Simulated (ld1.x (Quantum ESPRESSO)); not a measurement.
# A PAW potential for Cm, from input to tests

Do these settings give a usable potential? It is generated, then checked for transferability, scattering, ghosts and hardness.

Method: ld1.x (Quantum ESPRESSO) 7.5, PBE, scalar-relativistic.

### Step 1. Starting point

Typed settings, in words:

* element: curium (Cm, Z = 96)
* type: PAW
* frozen core: [Xe] 4f14
* valence charge: 28
* reference configuration: 5d10 5f7 6s2 6p6 6d0 7s0 7p0 (charge +3)
* partial waves: 6s (bound): rcut 1.70, rcutus 2.15 bohr; 7s (bound, empty): rcut 1.70, rcutus 2.15 bohr; 6p (bound): rcut 2.05, rcutus 2.25 bohr; 7p (bound, empty): rcut 2.05, rcutus 2.25 bohr; 5d (bound): rcut 1.30, rcutus 1.40 bohr; 6d (bound, empty): rcut 1.30, rcutus 1.40 bohr; 5f (bound): rcut 1.35, rcutus 1.75 bohr; 5f channel at 2.2 Ry: rcut 1.35, rcutus 1.75 bohr
* local potential: all-electron potential smoothed inside 1.20 bohr (lloc = -2)
* core correction: Bessel-smoothed model core inside 0.95 bohr
* augmentation charge: PSQ, inside the norm-conserving radii

The outer shells as boxes (Hund's rule for the drawing; the calculation is spin-unpolarised):

```
[Xe] core
4f [↑↓][↑↓][↑↓][↑↓][↑↓][↑↓][↑↓]
5d [↑↓][↑↓][↑↓][↑↓][↑↓]
5f [↑ ][↑ ][↑ ][↑ ][↑ ][↑ ][↑ ]
6s [↑↓]
6p [↑↓][↑↓][↑↓]
6d [  ][  ][  ][  ][  ]
7s [  ]
7p [  ][  ][  ]
```

The nodes and maxima of the atom's own shells, from an earlier all-electron run, set the scale for the radii.

All-electron outer shells of the reference configuration (PBE, scalar-relativistic, ld1.x):

```csv
shell,level (eV),outermost node (bohr),outermost maximum (bohr)
5s,-398.29,0.35,0.58
5p,-271.47,0.38,0.65
5d,-145.05,0.40,0.73
6s,-80.10,0.72,1.23
6p,-49.65,0.82,1.47
5f,-30.70,0.40,0.91
7s,-23.27,1.58,2.85
6d,-23.11,0.97,2.04
7p,-16.62,1.95,3.57
```

### Step 2. Generating the potential

File Cm.in:

```
 &input
   title='Cm', zed=96., rel=1, dft='PBE', iswitch=3,
   config='[Rn] 5f7 6d0 7s0 7p0',
   nld=4, rlderiv=2.45, eminld=-13.0, emaxld=5.0, deld=0.04
 /
 &inputp
   pseudotype=3, lpaw=.true., tm=.true., lloc=-2, rcloc=1.20,
   nlcc=.true., new_core_ps=.true., rcore=0.95,
   which_augfun='PSQ', rmatch_augfun_nc=.true.,
   file_pseudopw='Cm.UPF', file_wfcaegen='ae.wfc', file_wfcncgen='nc.wfc', file_beta='beta', file_chi='chi', file_wfcusgen='us.wfc'
 /
8
6S  1  0   2.00   0.00  1.70  2.15  0.0
7S  2  0   0.00   0.00  1.70  2.15  0.0
6P  2  1   6.00   0.00  2.05  2.25  0.0
7P  3  1   0.00   0.00  2.05  2.25  0.0
5D  3  2  10.00   0.00  1.30  1.40  0.0
6D  4  2   0.00   0.00  1.30  1.40  0.0
5F  4  3   7.00   0.00  1.35  1.75  0.0
5F  4  3   0.00   2.20  1.35  1.75  0.0
 &test
   configts(1)='5d10 5f7 6s2 6p6 6d0 7s0 7p0'
 /
```

Run with:

```console
$ ld1.x < Cm.in > Cm.out
```

The output, Cm.out (without the banner and most projector matrices):

```text
     Program LD1 v.7.5
     --------------------------- All-electron run ----------------------------

     Cm
     scalar relativistic calculation

     atomic number is 96.00
     dft =PBE   lsd =0 sic =0 latt =0  beta=0.20 tr2=1.0E-14
     Exchange-correlation= PBE
                           (   1   4   3   4   0   0   0)
     mesh =1295 r(mesh) = 100.54967 a.u. xmin = -7.00 dx = 0.01250
     1 Ry =  13.60569312 eV, c = 137.03599908

     n l     nl                  e(Ry)          e(Ha)          e(eV)
     1 0     1S 1( 2.00)     -9482.0588     -4741.0294   -129009.9826
     2 0     2S 1( 2.00)     -1803.9619      -901.9809    -24544.1515
     2 1     2P 1( 6.00)     -1473.5439      -736.7720    -20048.5862
     3 0     3S 1( 2.00)      -463.2014      -231.6007     -6302.1761
     3 1     3P 1( 6.00)      -372.4981      -186.2491     -5068.0954
     4 0     4S 1( 2.00)      -122.4731       -61.2366     -1666.3318
     4 1     4P 1( 6.00)       -92.9266       -46.4633     -1264.3310
     3 2     3D 1(10.00)      -299.4292      -149.7146     -4073.9424
     5 0     5S 1( 2.00)       -29.2739       -14.6369      -398.2910
     5 1     5P 1( 6.00)       -19.9527        -9.9763      -271.4699
     4 2     4D 1(10.00)       -65.1359       -32.5679      -886.2187
     6 0     6S 1( 2.00)        -5.8874        -2.9437       -80.1021
     5 2     5D 1(10.00)       -10.6607        -5.3304      -145.0465
     4 3     4F 1(14.00)       -36.3297       -18.1649      -494.2911
     6 1     6P 1( 6.00)        -3.6495        -1.8247       -49.6536
     5 3     5F 1( 7.00)        -2.2565        -1.1283       -30.7015
     6 2     6D 1( 0.00)        -1.6987        -0.8494       -23.1125
     7 0     7S 1( 0.00)        -1.7106        -0.8553       -23.2744
     7 1     7P 1( 0.00)        -1.2214        -0.6107       -16.6179

     final scf error:  5.2E-15 reached in  35 iterations

     Etot =  -62448.472429 Ry,  -31224.236214 Ha, -849654.751862 eV

     Ekin =   75028.757994 Ry,   37514.378997 Ha, 1020818.256659 eV
     Encl = -159356.209593 Ry,  -79678.104796 Ha,-2168151.684961 eV
     Eh   =   22897.753505 Ry,   11448.876752 Ha,  311539.807393 eV
     Exc  =   -1018.774334 Ry,    -509.387167 Ha,  -13861.130953 eV

     normalization and overlap integrals

     s(1S/1S) =  1.000000  <r> =   0.0128  <r2> =    0.0002  r(max) =   0.0075
     s(2S/2S) =  1.000000  <r> =   0.0536  <r2> =    0.0034  r(max) =   0.0450
     s(2P/2P) =  1.000000  <r> =   0.0506  <r2> =    0.0031  r(max) =   0.0392
     s(3S/3S) =  1.000000  <r> =   0.1385  <r2> =    0.0220  r(max) =   0.1285
     s(3P/3P) =  1.000000  <r> =   0.1439  <r2> =    0.0240  r(max) =   0.1318
     s(4S/4S) =  1.000000  <r> =   0.2986  <r2> =    0.1006  r(max) =   0.2860
     s(4P/4P) =  1.000000  <r> =   0.3237  <r2> =    0.1189  r(max) =   0.3082
     s(3D/3D) =  1.000000  <r> =   0.1312  <r2> =    0.0201  r(max) =   0.1079
     s(5S/5S) =  1.000000  <r> =   0.6128  <r2> =    0.4196  r(max) =   0.5831
     s(5P/5P) =  1.000000  <r> =   0.6924  <r2> =    0.5378  r(max) =   0.6526
     s(4D/4D) =  1.000000  <r> =   0.3351  <r2> =    0.1291  r(max) =   0.3082
     s(6S/6S) =  1.000000  <r> =   1.3392  <r2> =    2.0011  r(max) =   1.2345
     s(5D/5D) =  1.000000  <r> =   0.8045  <r2> =    0.7347  r(max) =   0.7303
     s(4F/4F) =  1.000000  <r> =   0.3275  <r2> =    0.1250  r(max) =   0.2653
     s(6P/6P) =  1.000000  <r> =   1.6507  <r2> =    3.0540  r(max) =   1.4706
     s(5F/5F) =  1.000000  <r> =   1.1990  <r2> =    1.7391  r(max) =   0.9145
     s(6D/6D) =  1.000000  <r> =   2.4047  <r2> =    6.5581  r(max) =   2.0353
     s(7S/7S) =  1.000000  <r> =   3.0822  <r2> =   10.5259  r(max) =   2.8524
     s(7P/7P) =  1.000000  <r> =   3.8231  <r2> =   16.2188  r(max) =   3.5721

     ------------------------ End of All-electron run ------------------------

     --------------------- Generating PAW atomic setup --------------------

      Generating local potential from pseudized AE potential:
      Matching radius rcloc =   1.2000
      Enforcing V''(0)=0 (lloc=-2)

      Local pseudo, rcloc= 1.204 Estimated cut-off energy=    22.03 Ry

      Computing core charge for nlcc:

       r > 0.96 : true rho core
      Core charge pseudized with two Bessel functions
      Integrated core pseudo-charge :  15.14
      Wfc-us  6S rcutus= 2.140  Estimated cut-off energy=    12.24 Ry
      Wfc-us  7S rcutus= 2.140  Estimated cut-off energy=    24.68 Ry
      Wfc-us  6P rcutus= 2.249  Estimated cut-off energy=    16.59 Ry
      Wfc-us  7P rcutus= 2.249  Estimated cut-off energy=    29.36 Ry
      Wfc-us  5D rcutus= 1.399  Estimated cut-off energy=    63.92 Ry
      Wfc-us  6D rcutus= 1.399  Estimated cut-off energy=    51.36 Ry
      Wfc-us  5F rcutus= 1.752  Estimated cut-off energy=    52.18 Ry
      Wfc-us  5F rcutus= 1.752  Estimated cut-off energy=    45.77 Ry

     Required augmentation: PSQ   radius:    2.250000

     Q pseudized with Bessel functions
     Expected ecutrho=     305.2894 due to l1=  3   l2=  3

     Estimated PAW energy =-1590.359269 Ryd

     The PAW screened D coefficients
    20.20502    12.05496     0.00000     0.00000     0.00000     0.00000
     0.00000     0.00000
    12.05496     7.19814     0.00000     0.00000     0.00000     0.00000
     0.00000     0.00000
     0.00000     0.00000     5.24296     3.33040     0.00000     0.00000
     0.00000     0.00000
     0.00000     0.00000     3.33040     1.99972     0.00000     0.00000
     0.00000     0.00000
     0.00000     0.00000     0.00000     0.00000    -7.88159    -1.58152
     0.00000     0.00000
     0.00000     0.00000     0.00000     0.00000    -1.58152     0.09873
     0.00000     0.00000
     0.00000     0.00000     0.00000     0.00000     0.00000     0.00000
    -1.94911    -0.51194
     0.00000     0.00000     0.00000     0.00000     0.00000     0.00000
    -0.51194     0.53976

     The PAW descreened D coefficients (US)
     1.23762     0.01253     0.00000     0.00000     0.00000     0.00000
     0.00000     0.00000
     0.01253    -3.19979     0.00000     0.00000     0.00000     0.00000
     0.00000     0.00000
     0.00000     0.00000     0.56438    -0.91567     0.00000     0.00000
     0.00000     0.00000
     0.00000     0.00000    -0.91567    -1.27532     0.00000     0.00000
     0.00000     0.00000
     0.00000     0.00000     0.00000     0.00000     4.59357     2.88127
     0.00000     0.00000
     0.00000     0.00000     0.00000     0.00000     2.88127     1.53706
     0.00000     0.00000
     0.00000     0.00000     0.00000     0.00000     0.00000     0.00000
     6.54816     5.89782
     0.00000     0.00000     0.00000     0.00000     0.00000     0.00000
     5.89782     4.93902

     ------------------- End of pseudopotential generation -------------------

     [... the all-electron block is printed once more ...]


     Computing logarithmic derivative in   2.43981
     Computing logarithmic derivative in   2.43981
     Computing the partial wave expansion
     R is outside the sphere for l=    0 j= 0.00
     R is outside the sphere for l=    0 j= 0.00
     R is outside the sphere for l=    1 j= 0.00
     R is outside the sphere for l=    1 j= 0.00
     R is outside the sphere for l=    2 j= 0.00
     R is outside the sphere for l=    2 j= 0.00
     R is outside the sphere for l=    3 j= 0.00
     R is outside the sphere for l=    3 j= 0.00

     ---------------------- Testing the pseudopotential ----------------------

     Cm
     scalar relativistic calculation

     atomic number is 96.00   valence charge is 28.00
     dft = SLA  PW   PBX  PBC   lsd =0 sic =0 latt =0  beta=0.20 tr2=1.0E-14
     mesh =1295 r(mesh) = 100.54967 xmin = -7.00 dx = 0.01250

     n l     nl             e AE (Ry)        e PS (Ry)    De AE-PS (Ry)
     3 2     5D   1(10.00)      -10.66072      -10.66072        0.00000
     4 3     5F   1( 7.00)       -2.25652       -2.25652        0.00000
     1 0     6S   1( 2.00)       -5.88739       -5.88739        0.00000
     2 1     6P   1( 6.00)       -3.64947       -3.64948        0.00000
     4 2     6D   1( 0.00)       -1.69873       -1.69870       -0.00004
     2 0     7S   1( 0.00)       -1.71064       -1.71063       -0.00000
     3 1     7P   1( 0.00)       -1.22140       -1.22139       -0.00000

     eps = 3.5E-16  iter =  4

     Etot =  -62448.472429 Ry,  -31224.236214 Ha, -849654.751862 eV
     Etotps = -1590.359270 Ry,    -795.179635 Ha,  -21637.940180 eV

     Ekin =    1049.500380 Ry,     524.750190 Ha,   14279.180109 eV
     Encl =   -2113.892012 Ry,   -1056.946006 Ha,  -28760.966010 eV
     Ehrt =     492.806694 Ry,     246.403347 Ha,    6704.976641 eV
     Ecxc =   -1018.774332 Ry,    -509.387166 Ha,  -13861.130920 eV
     (Ecc =     -44.904450 Ry,     -22.452225 Ha,    -610.956171 eV)

     ---------------------- End of pseudopotential test ----------------------
```

Wall time 3.8 s (1 thread of Neoverse-V1, shared host). (Generation and the later configuration tests together.)

All-electron and pseudo partial waves u(r) = r·R(r), from the program's wave files:

| r (bohr) | 7s AE | 7s PS |
| --- | --- | --- |
| 0.113 | -0.1121 | 0.1886 |
| 0.225 | 0.1671 | 0.3627 |
| 0.338 | -0.0187 | 0.5136 |
| 0.450 | -0.2224 | 0.6294 |
| 0.563 | -0.1996 | 0.7059 |
| 0.675 | -0.0337 | 0.7390 |
| 0.788 | 0.1551 | 0.7300 |
| 0.900 | 0.2935 | 0.6828 |
| 1.013 | 0.3616 | 0.6030 |
| 1.125 | 0.3624 | 0.4997 |
| 1.238 | 0.3110 | 0.3794 |
| 1.350 | 0.2246 | 0.2519 |
| 1.463 | 0.1165 | 0.1217 |
| 1.575 | 0.0005 | -0.0036 |
| 1.688 | -0.1169 | -0.1228 |
| 1.800 | -0.2273 | -0.2315 |
| 1.913 | -0.3289 | -0.3306 |
| 2.025 | -0.4173 | -0.4176 |
| 2.138 | -0.4933 | -0.4933 |
| 2.250 | -0.5553 | -0.5553 |
| 2.363 | -0.6046 | -0.6046 |
| 2.475 | -0.6413 | -0.6413 |
| 2.588 | -0.6673 | -0.6673 |
| 2.700 | -0.6830 | -0.6830 |
| 2.813 | -0.6900 | -0.6900 |
| 2.925 | -0.6892 | -0.6892 |

(Part 1 of 2 ends here.)
